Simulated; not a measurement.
# Ba2Cu: a trial structure relaxed, part 2 of 2

Aim: relax Ba2Cu from this start, cubic Laves (C15) type (Fd-3m, No. 227), and see where it ends.

DFT PBE, scalar-relativistic, plane waves, PAW.

## Step 4: The relaxation (candidate A)

File input.yaml:

```yaml
crystal:
  lattice:
    - [0.0, 5.0198609176, 5.0198609176]
    - [5.0198609176, 0.0, 5.0198609176]
    - [5.0198609176, 5.0198609176, 0.0]
  atoms:
    - { symbol: Ba, position: [0.125, 0.125, 0.125] }
    - { symbol: Ba, position: [0.625, 0.125, 0.125] }
    - { symbol: Ba, position: [0.125, 0.125, 0.625] }
    - { symbol: Ba, position: [0.125, 0.625, 0.125] }
    - { symbol: Cu, position: [0.5, 0.5, 0.5] }
    - { symbol: Cu, position: [0.75, 0.75, 0.75] }
basis:
  ecutwfc: 420
kpoints:
  mp_grid: { grid: [8, 8, 8] }
hamiltonian:
  xc: pbe
scf:
  occupations: { method: gaussian, width: 0.1 }
output:
  forces: true
  stress: true
  eigenvalues: true
relax:
  adjacent_minimum: "off"
  f_tol: 0.01
  max_steps: 80
  cell: { stress_tol: 0.05 }
```

Command:

```bash
$ dft run input.yaml --threads 1 --pin off --max-ram 2560MiB --backend cpu --events-out ev --progress --plain --runs-dir out
```

Standard output:

```text
Warning: RAYON_NUM_THREADS=1 ignored (pool sized by the plan → 1); use --threads N
Engine: dft, aarch64-unknown-linux-gnu
Pseudopotentials: kind: paw
Pseudopotential: Ba, paw, valence charge 10, recommended cutoff 420 eV (normal), Ba.paw
Pseudopotential: Cu, paw, valence charge 19, recommended cutoff 420 eV (normal), Cu.paw
Functional definition: PBE
  parameter kappa = 0.804
  parameter beta = 0.06672455060314922
  exchange = pbe_x(kappa = kappa, mu = beta*pi^2/3)
  correlation = pbe_c(beta = beta)
Crystal: 6 atoms, lattice volume = 252.991 Å³
Basis set: ecut = 420 eV, 4957 PW (Γ), exchange–correlation on 96×96×96 points (8 copies of the dense FFT grid, shifted against one another)
Bands: 47, of which v1, the nominal top of the filled ones, is band 39 counted from 1 (38 counted from 0)
Symmetry: 48 space group operations
Space group: Fd-3m (ITA 227), of the structure as read, at distance tolerance 6.3e-5 Å
k-points: 29 of 512
Non-local potential: Ba, projectors of the file, l = 0: 3, l = 1: 2, l = 2: 2, l = 3: 2
Non-local potential: Cu, projectors of the file, l = 0: 3, l = 1: 2, l = 2: 3, l = 3: 1
PAW form: soft (Blöchl's): semilocal exchange-correlation on the pseudo side does not see the compensation charge
PAW one-centre angular grid: Ba, 194 points (default); XC on 64 Gauss nodes
PAW one-centre angular grid: Cu, 590 points (default); XC on 64 Gauss nodes
Initial density: superposition of atomic densities (neutral atoms: chi_scale 0, normalization atom), corrected by the library's trained network
Initial wavefunctions: pseudopotential atomic-orbital guess
Functional: x = pbe(κ = 0.804, μ = 0.2195149727645171), c = pbe(β = 0.06672455060314922)
SCF iter   1: F=—  HF=-37043.568575 eV  |F-HF|=—  |Δ(HF+E_count)|=         —  Δρ=5.09e-3  dr2=8.72e-2  ethr=1.77e-3  ⟨swp⟩=10.7  Hψ=7268  notcnv=0
preconditioner: auto → Kerker (q_TF=auto, 2.242 Å⁻¹)  [metal: Δε(μ)=0.014 eV  Ē_g=8.034 eV  σ=0.100 eV  W_gap=0.08  n_scr=58 (ndim 8)  ℏωp=17.2 eV  f_vac=0.000  D(μ)=9.31/eV (n_scr^D=64)]
SCF iter   2: F=—  HF=-37043.566201 eV  |F-HF|=—  |Δ(HF+E_count)|=   2.37e-3  Δρ=4.49e-3  dr2=7.11e-2  ethr=1.12e-4  ⟨swp⟩=2.1  Hψ=2423  notcnv=0  defer=4
SCF iter   3: F=—  HF=-37043.556541 eV  |F-HF|=—  |Δ(HF+E_count)|=   9.66e-3  Δρ=1.69e-3  dr2=2.24e-2  ethr=9.12e-5  ⟨swp⟩=2.0  Hψ=2256  notcnv=0  defer=6
SCF iter   4: F=—  HF=-37043.551774 eV  |F-HF|=—  |Δ(HF+E_count)|=   4.77e-3  Δρ=7.72e-4  dr2=1.06e-3  ethr=2.87e-5  ⟨swp⟩=2.3  Hψ=2253  notcnv=0  defer=6
SCF iter   5: F=—  HF=-37043.551599 eV  |F-HF|=—  |Δ(HF+E_count)|=   1.74e-4  Δρ=1.63e-4  dr2=1.12e-4  ethr=1.36e-6  ⟨swp⟩=2.0  Hψ=2378  notcnv=0  defer=6
SCF iter   6: F=—  HF=-37043.551604 eV  |F-HF|=—  |Δ(HF+E_count)|=   4.97e-6  Δρ=4.74e-5  dr2=3.29e-5  ethr=1.43e-7  ⟨swp⟩=2.2  Hψ=2449  notcnv=0  defer=6
SCF iter   7: F=—  HF=-37043.551491 eV  |F-HF|=—  |Δ(HF+E_count)|=   1.14e-4  Δρ=1.27e-5  dr2=1.78e-6  ethr=4.22e-8  ⟨swp⟩=2.0  Hψ=2158  notcnv=0  defer=4
SCF iter   8: F=—  HF=-37043.551491 eV  |F-HF|=—  |Δ(HF+E_count)|=   1.98e-7  Δρ=6.07e-6  dr2=3.12e-7  ethr=2.29e-9  ⟨swp⟩=2.0  Hψ=2504  notcnv=0  defer=4
SCF iter   9: F=-37043.551491 eV  HF=-37043.551491 eV  |F-HF|=3.80e-8  |Δ(HF+E_count)|=   3.13e-8  Δρ=1.97e-6  dr2=4.16e-8  ethr=1.28e-10  ⟨swp⟩=11.3  Hψ=6486  notcnv=0
SCF 1 converged in 9 iterations: F = -37043.551491 eV  dr2 = 4.16e-8
relax step   1: F+E_penalty+E_count = -37043.55149064 eV  Δ(F+E_penalty+E_count) = +0.000e0 eV  max|allowed force component| = 2.313e-18 eV/Å  Δτ_max = 0.0000 Å  P = +0.117 GPa  Ω = 252.991 Å³  (9 SCF iters, dr2 threshold 1.00e-7 eV, accepted)
Crystal: 6 atoms, lattice volume = 253.862 Å³
Initial density: handed on by an earlier stage of this run
Initial wavefunctions: those handed on with the density
iter 1 solved again at ethr=4.13e-6 eV; its pass at ethr=3.10e-3 eV (dr2=3.22e-3 eV) is discarded
SCF iter   1: F=—  HF=-37043.552570 eV  |F-HF|=—  |Δ(HF+E_count)|=         —  Δρ=9.55e-4  dr2=3.26e-3  ethr=4.13e-6  ⟨swp⟩=1.4  Hψ=5019  notcnv=0
preconditioner: auto → Kerker (q_TF=auto, 2.241 Å⁻¹)  [metal: Δε(μ)=0.013 eV  Ē_g=8.025 eV  σ=0.100 eV  W_gap=0.07  n_scr=58 (ndim 8)  ℏωp=17.1 eV  f_vac=0.000  D(μ)=9.06/eV (n_scr^D=64)]
SCF iter   2: F=—  HF=-37043.552216 eV  |F-HF|=—  |Δ(HF+E_count)|=   3.53e-4  Δρ=2.15e-4  dr2=3.89e-4  ethr=4.13e-6  ⟨swp⟩=2.0  Hψ=2168  notcnv=0
SCF iter   3: F=—  HF=-37043.552135 eV  |F-HF|=—  |Δ(HF+E_count)|=   8.14e-5  Δρ=1.81e-4  dr2=2.40e-4  ethr=4.98e-7  ⟨swp⟩=2.0  Hψ=2050  notcnv=0
SCF iter   4: F=—  HF=-37043.552089 eV  |F-HF|=—  |Δ(HF+E_count)|=   4.59e-5  Δρ=5.44e-5  dr2=5.88e-6  ethr=3.07e-7  ⟨swp⟩=2.1  Hψ=1938  notcnv=0
SCF iter   5: F=—  HF=-37043.551992 eV  |F-HF|=—  |Δ(HF+E_count)|=   9.74e-5  Δρ=1.49e-5  dr2=1.25e-6  ethr=7.54e-9  ⟨swp⟩=2.2  Hψ=2479  notcnv=0
SCF iter   6: F=—  HF=-37043.551992 eV  |F-HF|=—  |Δ(HF+E_count)|=   5.95e-8  Δρ=3.02e-6  dr2=4.01e-8  ethr=1.60e-9  ⟨swp⟩=2.0  Hψ=2280  notcnv=0
SCF iter   7: F=-37043.551992 eV  HF=-37043.551992 eV  |F-HF|=1.31e-10  |Δ(HF+E_count)|=   9.92e-9  Δρ=9.46e-7  dr2=4.04e-9  ethr=4.39e-11  ⟨swp⟩=7.7  Hψ=6561  notcnv=0
SCF 2 converged in 7 iterations: F = -37043.551992 eV  dr2 = 4.04e-9
relax step   2: F+E_penalty+E_count = -37043.55199161 eV  Δ(F+E_penalty+E_count) = -5.010e-4 eV  max|allowed force component| = 8.577e-18 eV/Å  Δτ_max = 0.0000 Å  P = +0.089 GPa  Ω = 253.862 Å³  energy of the carried Pulay correction = -5.796e-5 eV  (7 SCF iters, dr2 threshold 3.42e-8 eV, accepted)
Crystal: 6 atoms, lattice volume = 256.617 Å³
Basis set: ecut = 420 eV, 5029 PW (Γ), exchange–correlation on 96×96×96 points (8 copies of the dense FFT grid, shifted against one another)
iter 1 solved again at ethr=4.04e-5 eV; its pass at ethr=3.10e-3 eV (dr2=3.15e-2 eV) is discarded
SCF iter   1: F=—  HF=-37043.557428 eV  |F-HF|=—  |Δ(HF+E_count)|=         —  Δρ=2.93e-3  dr2=3.15e-2  ethr=4.04e-5  ⟨swp⟩=2.1  Hψ=5884  notcnv=0
preconditioner: auto → Kerker (q_TF=auto, 2.237 Å⁻¹)  [metal: Δε(μ)=0.006 eV  Ē_g=8.037 eV  σ=0.100 eV  W_gap=0.03  n_scr=58 (ndim 8)  ℏωp=17.0 eV  f_vac=0.000  D(μ)=9.10/eV (n_scr^D=64)]
SCF iter   2: F=—  HF=-37043.557179 eV  |F-HF|=—  |Δ(HF+E_count)|=   2.50e-4  Δρ=3.65e-3  dr2=1.84e-2  ethr=4.04e-5  ⟨swp⟩=2.0  Hψ=1991  notcnv=0
SCF iter   3: F=—  HF=-37043.553329 eV  |F-HF|=—  |Δ(HF+E_count)|=   3.85e-3  Δρ=6.54e-4  dr2=2.35e-3  ethr=2.36e-5  ⟨swp⟩=2.0  Hψ=2008  notcnv=0
SCF iter   4: F=—  HF=-37043.552683 eV  |F-HF|=—  |Δ(HF+E_count)|=   6.46e-4  Δρ=2.94e-4  dr2=1.59e-4  ethr=3.01e-6  ⟨swp⟩=2.1  Hψ=2588  notcnv=0
SCF iter   5: F=—  HF=-37043.552685 eV  |F-HF|=—  |Δ(HF+E_count)|=   1.36e-6  Δρ=1.64e-4  dr2=5.29e-5  ethr=2.04e-7  ⟨swp⟩=2.0  Hψ=2390  notcnv=0
SCF iter   6: F=—  HF=-37043.552691 eV  |F-HF|=—  |Δ(HF+E_count)|=   5.98e-6  Δρ=3.78e-5  dr2=3.92e-6  ethr=6.78e-8  ⟨swp⟩=2.0  Hψ=2003  notcnv=0
SCF iter   7: F=—  HF=-37043.552586 eV  |F-HF|=—  |Δ(HF+E_count)|=   1.05e-4  Δρ=4.10e-6  dr2=5.34e-8  ethr=5.03e-9  ⟨swp⟩=2.0  Hψ=2369  notcnv=0
SCF iter   8: F=-37043.552586 eV  HF=-37043.552586 eV  |F-HF|=1.56e-9  |Δ(HF+E_count)|=   6.45e-9  Δρ=1.01e-6  dr2=3.59e-9  ethr=2.52e-11  ⟨swp⟩=10.9  Hψ=7454  notcnv=0
SCF 3 converged in 8 iterations: F = -37043.552586 eV  dr2 = 3.59e-9
relax step   3: F+E_penalty+E_count = -37043.55258572 eV  Δ(F+E_penalty+E_count) = -5.941e-4 eV  max|allowed force component| = 1.272e-17 eV/Å  Δτ_max = 0.0000 Å  P = +0.003 GPa  Ω = 256.617 Å³  energy of the carried Pulay correction = -2.399e-4 eV  (8 SCF iters, dr2 threshold 1.96e-8 eV, accepted)
Initial wavefunctions: pseudopotential atomic-orbital guess (no wavefunctions were taken with the density)
iter 1 solved again at ethr=3.05e-6 eV; its pass at ethr=3.10e-3 eV (dr2=2.38e-3 eV) is discarded
SCF iter   1: F=—  HF=-37043.552222 eV  |F-HF|=—  |Δ(HF+E_count)|=         —  Δρ=1.30e-4  dr2=1.03e-6  ethr=3.05e-6  ⟨swp⟩=3.0  Hψ=10569  notcnv=0
eigensolver tolerance schedule: the retry pair's looser diagonalisation over-reported the residual by 2318.48 of it (diagonalisation noise at an unbounded share of the residual, at the tolerance the schedule requests for it); recorded, not acted on — ethr = c·dr2/N_el stays at c = 1.0e-1
preconditioner: auto → Kerker (q_TF=auto, 2.237 Å⁻¹)  [metal: Δε(μ)=0.005 eV  Ē_g=8.001 eV  σ=0.100 eV  W_gap=0.03  n_scr=58 (ndim 8)  ℏωp=17.0 eV  f_vac=0.000  D(μ)=9.16/eV (n_scr^D=64)]
SCF iter   2: F=—  HF=-37043.552642 eV  |F-HF|=—  |Δ(HF+E_count)|=   4.19e-4  Δρ=6.61e-5  dr2=3.01e-7  ethr=1.32e-9  ⟨swp⟩=3.2  Hψ=3556  notcnv=0
SCF iter   3: F=—  HF=-37043.552818 eV  |F-HF|=—  |Δ(HF+E_count)|=   1.77e-4  Δρ=6.13e-6  dr2=3.44e-8  ethr=3.86e-10  ⟨swp⟩=2.0  Hψ=2341  notcnv=0
SCF iter   4: F=—  HF=-37043.552819 eV  |F-HF|=—  |Δ(HF+E_count)|=   4.83e-7  Δρ=1.46e-6  dr2=2.28e-9  ethr=4.41e-11  ⟨swp⟩=2.0  Hψ=2413  notcnv=0
SCF iter   5: F=—  HF=-37043.552819 eV  |F-HF|=—  |Δ(HF+E_count)|=   4.04e-8  Δρ=4.93e-7  dr2=4.88e-10  ethr=2.93e-12  ⟨swp⟩=2.5  Hψ=2493  notcnv=0
SCF iter   6: F=—  HF=-37043.552819 eV  |F-HF|=—  |Δ(HF+E_count)|=   3.62e-9  Δρ=1.73e-7  dr2=1.15e-10  ethr=1.00e-12  ⟨swp⟩=1.8  Hψ=1401  notcnv=0
SCF iter   7: F=-37043.552819 eV  HF=-37043.552819 eV  |F-HF|=0.00e0  |Δ(HF+E_count)|=  1.31e-10  Δρ=6.66e-8  dr2=2.98e-11  ethr=1.00e-12  ⟨swp⟩=6.8  Hψ=5696  notcnv=0
SCF 4 converged in 7 iterations: F = -37043.552819 eV  dr2 = 2.98e-11
relax step   4: F+E_penalty+E_count = -37043.55281876 eV  Δ(F+E_penalty+E_count) = -2.330e-4 eV  max|allowed force component| = 1.773e-17 eV/Å  Δτ_max = 0.0000 Å  P = +0.002 GPa  Ω = 256.617 Å³  stress off target by 1.81e-3 GPa  SCF on the basis re-selected at this cell (its energy is not comparable with the rows above)  (7 SCF iters)
basis re-selected at this cell: Δ(F+E_penalty+E_count) = -2.330e-4 eV, ΔP = -0.001 GPa vs the last step (what re-selecting the basis moved, of the pressure what is left beyond the Pulay correction that the steps carried, after the strain that the cell walked since its last selection, with what the two solves' SCF thresholds leave and, on support functions, any second-order correction that the steps lacked; it is no measure of the basis error at this ecutwfc). This SCF's stress stands 1.81e-3 GPa from its target on what of the cell is left free (relax.cell.stress_tol is 5.00e-2 GPa) and its largest allowed force component is 1.77e-17 eV/Å (relax.f_tol is 1.00e-2 eV/Å): within both
SCF converged after 7 iterations
Free energy (F): -37043.552819 eV
Harris-Foulkes:  -37043.552819 eV  (|F-HF|=0.00e0)
Internal energy: -37043.507021 eV  (E = F + TS)
E sigma→0 (E₀):  -37043.529920 eV
Entropy (-TS):   -0.045797 eV (-7.633 meV/atom)
Fermi energy:    7.117199 eV
--- Per-component energies (eV) ---
  E_band       = -1330.642575
  E_kinetic    = 1274.359318
  E_local      = -13936.582877  (includes V_loc(G=0)·N_el)
  E_nonlocal   = 1030.552521
  E_hartree    = 6073.465697
  E_xc         = -842.869984
  E_vxc        = -762.611580  (∫ρ·V_xc dr)
  E_paw        = -24249.308315  (= ΣΔE_a)
  E_vpaw       = -1083.292257  (= ΣTr[D̂ρ^β])
  E_aug_tail   = 0.000572  (compensation charges beyond the density's cutoff)
  E_ewald      = -6393.123953
  E_smearing   = -0.045797  (= −TS)
  E_closure    = -0.000000  (closes the sum)
  Σ components = -37043.552819   (vs F -37043.552819, Δ=0.00e0)
--- Forces (eV/Å), atoms counted from 1 ---
  atom   1  Ba     0.00000000    -0.00000000    -0.00000000
  atom   2  Ba     0.00000000     0.00000000     0.00000000
  atom   3  Ba     0.00000000    -0.00000000    -0.00000000
  atom   4  Ba     0.00000000    -0.00000000     0.00000000
  atom   5  Cu     0.00000000     0.00000000     0.00000000
  atom   6  Cu    -0.00000000    -0.00000000    -0.00000000
  max |Σ_I F_I| component: 1.73e-18 eV/Å
--- Stress (GPa, compression-positive) ---
        0.001808      -0.000000      -0.000000
       -0.000000       0.001808       0.000000
       -0.000000       0.000000       0.001808
  P = ⅓ Tr σ = 0.0018 GPa (0.018 kbar)
--- Band table (eV; the first three rows and the last of 29) ---
  k-point 0: bands = ["-104.3836", "-104.3836", "-61.7836", "-61.7836", "-61.7836", "-61.7836", "-61.7836", "-61.7836", "-21.9033", "-21.5454", "-21.5454", "-21.5454", "-8.5106", "-7.5362", "-7.5362", "-7.5362", "-7.2056", "-7.2056", "-6.3515", "-6.3515", "-6.3515", "-6.0526", "-6.0526", "-6.0526", "3.6962", "5.1884", "5.3497", "5.3497", "5.3497", "5.3836", "5.3836", "5.4456", "5.4456", "5.4462", "5.4462", "5.4462", "6.3091", "6.3091", "6.3091", "6.6800", "7.0514", "7.0514", "7.0514", "7.8041", "7.8041", "9.5093", "9.5093"]
  k-point 1: bands = ["-104.3836", "-104.3836", "-61.7836", "-61.7836", "-61.7836", "-61.7836", "-61.7836", "-61.7836", "-21.8938", "-21.5562", "-21.5455", "-21.5455", "-8.4618", "-7.5229", "-7.5122", "-7.5122", "-7.1940", "-7.1940", "-6.3870", "-6.3870", "-6.3514", "-6.1478", "-6.0645", "-6.0645", "3.7860", "5.3086", "5.3478", "5.3478", "5.3556", "5.3876", "5.3876", "5.4291", "5.4386", "5.4386", "5.4482", "5.4482", "5.9897", "6.4039", "6.4039", "6.8368", "7.1255", "7.1255", "7.3706", "7.8538", "7.8538", "9.0473", "9.4095"]
  k-point 2: bands = ["-104.3836", "-104.3836", "-61.7836", "-61.7836", "-61.7836", "-61.7836", "-61.7836", "-61.7836", "-21.8678", "-21.5853", "-21.5456", "-21.5456", "-8.3350", "-7.4713", "-7.4557", "-7.4557", "-7.1480", "-7.1480", "-6.4965", "-6.4965", "-6.4042", "-6.3512", "-6.0857", "-6.0857", "4.0384", "5.2862", "5.3469", "5.3469", "5.3803", "5.3935", "5.3935", "5.4293", "5.4293", "5.4468", "5.4468", "5.6323", "5.6972", "6.6694", "6.6694", "6.8692", "7.2900", "7.2900", "8.0119", "8.0174", "8.0174", "8.5827", "9.1553"]
  k-point 28: bands = ["-104.3836", "-104.3836", "-61.7836", "-61.7836", "-61.7836", "-61.7836", "-61.7836", "-61.7836", "-21.7298", "-21.7298", "-21.5463", "-21.5463", "-7.6874", "-7.6874", "-7.2519", "-7.2519", "-6.9423", "-6.9423", "-6.9172", "-6.9172", "-6.5512", "-6.5512", "-6.2722", "-6.2722", "4.9847", "4.9847", "5.3315", "5.3315", "5.3830", "5.3830", "5.3975", "5.3975", "5.4704", "5.4704", "5.5002", "5.5002", "6.7588", "6.7588", "7.3542", "7.3542", "7.6077", "7.6077", "7.9278", "7.9278", "8.3491", "8.3491", "8.9757"]
--- Relaxed structure (3 steps of the walk, 3 accepted, 1 SCFs on fresh bases) ---
  F+E_penalty+E_count = -37043.55281876 eV   max|allowed force component| = 1.773e-17 eV/Å   (the final SCF, on the basis selected at the relaxed cell)
  cell:  # Å, volume = 256.6167 Å³
    - [-1.0636589118669543e-33, 5.043727621622848, 5.043727621622848]
    - [5.043727621622848, 1.6082267978826719e-34, 5.043727621622848]
    - [5.043727621622848, 5.043727621622848, 1.5938960640401518e-33]
  atoms:
    - { symbol: Ba, position: [0.125, 0.125, 0.125] }
    - { symbol: Ba, position: [0.6249999999999999, 0.125, 0.125] }
    - { symbol: Ba, position: [0.125, 0.125, 0.6249999999999999] }
    - { symbol: Ba, position: [0.125, 0.6249999999999999, 0.125] }
    - { symbol: Cu, position: [0.5, 0.5, 0.5] }
    - { symbol: Cu, position: [0.75, 0.75, 0.75] }
```

It took 2 min on 1 thread of Arm Neoverse V1, shared host; peak memory 0.63 GiB.

Relaxation path:

```
step  E - E(step 1) (eV/cell)  largest force component (eV/Å)  pressure (GPa)  volume (Å³)
   1                   0.0000                          0.0000            0.12       252.99
   2                  -0.0005                          0.0000            0.09       253.86
   3                  -0.0011                          0.0000            0.00       256.62
   4                  -0.0013                          0.0000            0.00       256.62
```

Step 1 is the start. Step 4 repeats the geometry before it on a plane-wave basis chosen anew for that cell, so its energy need not be comparable with the rows above.

Lengths and angles in the start's conventional setting:

|  | before | after | change |
| --- | --- | --- | --- |
| a (Å) | 10.040 | 10.087 | +0.5 % |
| b (Å) | 10.040 | 10.087 | +0.5 % |
| c (Å) | 10.040 | 10.087 | +0.5 % |
| volume (Å³/atom) | 42.17 | 42.77 | +1.4 % |
| shortest distance (Å) | 3.550 | 3.566 | +0.5 % |
| space group (0.01 Å) | Fd-3m | Fd-3m | same |

Forces and stress were held to the start's 48 operations: a distortion of lower symmetry was not tested.

## Step 5: A further run, with the input changed

File input.yaml:

```yaml
crystal:
  lattice:
    - [0.0, 5.0437276216, 5.0437276216]
    - [5.0437276216, 0.0, 5.0437276216]
    - [5.0437276216, 5.0437276216, 0.0]
  atoms:
    - { symbol: Ba, position: [0.125, 0.125, 0.125] }
    - { symbol: Ba, position: [0.625, 0.125, 0.125] }
    - { symbol: Ba, position: [0.125, 0.125, 0.625] }
    - { symbol: Ba, position: [0.125, 0.625, 0.125] }
    - { symbol: Cu, position: [0.5, 0.5, 0.5] }
    - { symbol: Cu, position: [0.75, 0.75, 0.75] }
basis:
  ecutwfc: 420
kpoints:
  mp_grid: { grid: [8, 8, 8] }
hamiltonian:
  xc: pbe
scf:
  occupations: { method: gaussian, width: 0.1 }
  convergence: { dr2_threshold: 0.0001 }
output:
  forces: true
  eigenvalues: true
  stress: true
```

Command:

```bash
$ dft run input.yaml --threads 1 --pin off --max-ram 2560MiB --backend cpu --events-out ev --progress --plain --runs-dir out
```

Standard output, shortened:

```text
Warning: scf.convergence.dr2_threshold = 1e-4 eV is looser than this run's default, which is 1e-7 eV or tighter. The error in the forces grows as the threshold's square root, so leave the key out unless less accurate forces are enough
Warning: output.stress: scf.convergence.dr2_threshold = 1e-4 eV is looser than the 6e-10 eV advised for a printed stress (1e-10 eV for each atom of the cell: 6). What an SCF threshold leaves in a stress goes as its square root, and in the free energy as the threshold itself, and one [...]
Warning: RAYON_NUM_THREADS=1 ignored (pool sized by the plan → 1); use --threads N
[...]
[... 4 set-up lines as earlier in the session ...]
[...]
Crystal: 6 atoms, lattice volume = 256.617 Å³
Basis set: ecut = 420 eV, 5029 PW (Γ), exchange–correlation on 96×96×96 points (8 copies of the dense FFT grid, shifted against one another)
Bands: 47, of which v1, the nominal top of the filled ones, is band 39 counted from 1 (38 counted from 0)
[... 1 set-up line as earlier in the session ...]
Space group: Fd-3m (ITA 227), of the structure as read, at distance tolerance 6.4e-5 Å
k-points: 29 of 512
[...]
SCF iter   1: F=—  HF=-37043.569011 eV  |F-HF|=—  |Δ(HF+E_count)|=         —  Δρ=5.20e-3  dr2=8.65e-2  ethr=1.77e-3  ⟨swp⟩=10.8  Hψ=7263  notcnv=0
[...]
SCF iter   6: F=-37043.552799 eV  HF=-37043.552824 eV  |F-HF|=2.53e-5  |Δ(HF+E_count)|=   1.64e-6  Δρ=4.80e-5  dr2=3.58e-5  ethr=1.28e-7  ⟨swp⟩=10.2  Hψ=7794  notcnv=0
[...]
SCF converged after 6 iterations
Free energy (F): -37043.552799 eV
[...]
E sigma→0 (E₀):  -37043.529910 eV
Entropy (-TS):   -0.045777 eV (-7.629 meV/atom)
Fermi energy:    7.117797 eV
[...]
--- Forces (eV/Å), atoms counted from 1 ---
  atom   1  Ba     0.00000000    -0.00000000     0.00000000
  atom   2  Ba     0.00000000    -0.00000000     0.00000000
  atom   3  Ba     0.00000000    -0.00000000     0.00000000
  atom   4  Ba     0.00000000    -0.00000000     0.00000000
  atom   5  Cu     0.00000000    -0.00000000     0.00000000
  atom   6  Cu    -0.00000000     0.00000000    -0.00000000
[...]
--- Stress (GPa, compression-positive) ---
        0.003961       0.000000      -0.000000
       -0.000000       0.003961      -0.000000
       -0.000000       0.000000       0.003961
  P = ⅓ Tr σ = 0.0040 GPa (0.040 kbar)
--- Band table (eV; the first three rows and the last of 29) ---
[...]
```

Wall time 29 s (1 thread of Arm Neoverse V1, shared host); peak memory 0.6 GiB.

## Step 6: Checking the result

The run converged and reported no error, with warnings (force scf threshold loose, stress scf threshold loose). Its log warns: «scf.convergence.dr2_threshold = 1e-4 eV is looser than this run's default, which is 1e-7 eV or tighter. The error in the forces grows as the threshold's square root ...»

In the input, scf.convergence.dr2_threshold is 0.0001. The threshold is looser than the default, so the loop may stop short of self-consistency.

The way back: delete scf.convergence.dr2_threshold (the default then holds).

| run | ending | energy change | pressure (GPa) | gap (eV) | force (eV/Å) | cycles | time |
| --- | --- | --- | --- | --- | --- | --- | --- |
| step 4 | converged | 0 | 0.0 | 0.00 | 0.00 | - | 2 min |
| altered | converged | 0.0 meV/atom | 0.0 | 0.00 | 0.00 | 6 | 29 s |

Same state: the changed convergence setting leaves the energy within 0.5 meV/atom.

## Step 7: What came out

This closing draws on all 2 parts.

Formation energies count from the elements, computed with the same settings in runs not shown here.

Rows marked E are candidates relaxed earlier by the same steps.

| candidate | start | space group at the end | atoms | volume (Å³/atom) | energy above the lowest (meV/atom) | gap on the mesh (eV) | formation energy (eV/atom) |
| --- | --- | --- | --- | --- | --- | --- | --- |
| E1 | YCd2 type (P-3m1, No. 164) | P-3m1 | 3 | 48.39 | 0.0 | 0.00 | +0.018 |
| E2 | TbCd2 type (P6/mmm, No. 191) | P6/mmm | 3 | 34.52 | 466.0 | 0.00 | +0.484 |
| A | cubic Laves (C15) type (Fd-3m, No. 227) | Fd-3m | 6 | 42.77 | 811.7 | 0.00 | +0.829 |

**Reading.** The lowest is E1, in P-3m1; E2 follows 466 meV/atom higher. The ranking holds among these candidates alone. The lowest formation energy here, +0.02 eV/atom, is positive, so the elements lie lower than the structures tried; another structure of the compound can lie lower.
